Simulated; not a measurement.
**AlBGeH+ (singlet): inputs that go wrong**

2 inputs are run for AlBGeH+ (singlet) as typed; the log has to tell whether the result can be used and what must change.

Method: the settings change from run to run; program: unnamed code, Gaussian basis.

18 further runs of the same task are left out: 7 that didn't finish, 11 set aside as unsound or not needed.

## 1. The geometry

The geometry is a PBE0/def2-TZVP stationary point (not a proven minimum) of the parent state, kept for this charge and spin. No spin-orbit coupling is included. The filled d shell of Ge may be among the frozen orbitals whatever the setting's name suggests; the logs give the count.

4 atoms, charge 1, spin multiplicity 1.

Atoms are counted from 1 here; the program's logs count them from 0.

Bond lengths: Al1–Ge2 2.506 Å, Al1–B3 2.016 Å, Al1–H4 1.583 Å, Ge2–B3 1.894 Å. Angles: Ge2–Al1–B3 48.0°, Ge2–Al1–H4 155.3°, B3–Al1–H4 156.6°, Al1–Ge2–B3 52.3°, Al1–B3–Ge2 79.6°.

## 2. Attempt 1

File in.yaml:

```yaml
crystal:
  periodic: [false, false, false]
  atoms:
    - {symbol: Al, position_ang: [0.000000, -0.151695, 1.750022]}
    - {symbol: Ge, position_ang: [0.000000, -0.134195, -0.755651]}
    - {symbol: B, position_ang: [0.000000, 1.356911, 0.412828]}
    - {symbol: H, position_ang: [0.000000, -0.822105, 3.183825]}
basis:
  gaussian: {orbitals: "6-31G*"}
total_charge: 1
correlation: {active_space: {window: {electrons: 2, orbitals: 2}}}
scf: {lower_state_search: full}
magnetization: {spin_polarized: true, initial_magnetization: 0}
```

The run is started by

```
$ dft run in.yaml --threads 1 --pin off --events-out ev --progress --plain --max-ram 2393MiB
```

Standard output:

```text
Error: invalid value for `correlation.active_space`: it starts from restricted Hartree–Fock orbitals; set hamiltonian.xc: hf without magnetization.spin_polarized
```

Wall time 0.03 s (1 thread of Arm Neoverse V1, shared host).

**Diagnosis.** The run was refused. An active space is asked on unrestricted orbitals. Cure: drop spin_polarized: true.

## 3. Attempt 2

File in.yaml:

```yaml
crystal:
  periodic: [false, false, false]
  atoms:
    - {symbol: Al, position_ang: [0.000000, -0.151695, 1.750022]}
    - {symbol: Ge, position_ang: [0.000000, -0.134195, -0.755651]}
    - {symbol: B, position_ang: [0.000000, 1.356911, 0.412828]}
    - {symbol: H, position_ang: [0.000000, -0.822105, 3.183825]}
basis:
  gaussian: {orbitals: cc-pVDZ}
total_charge: 1
correlation: {method: fic_mrcisd_q, electrons: outside_noble_gas, active_space: {window: {electrons: 2, orbitals: 2}}}
magnetization: {spin_polarized: true, initial_magnetization: 0}
```

The command is unchanged.

Standard output:

```text
Error: invalid value for `correlation.active_space`: it starts from restricted Hartree–Fock orbitals; set hamiltonian.xc: hf without magnetization.spin_polarized
```

It took 0.03 s on 1 thread of Arm Neoverse V1, shared host.

What is wrong: The run was refused. An active space is asked on unrestricted orbitals. Cure: drop spin_polarized: true.

## 4. How the runs ended

```csv
attempt,level,ended,cause,time
1,"CASSCF(2,2)/6-31G*",refused,an active space is asked on unrestricted orbitals,0.03 s
2,"MRCISD+Q(2,2)/cc-pVDZ",refused,an active space is asked on unrestricted orbitals,0.03 s
```

2 refused.
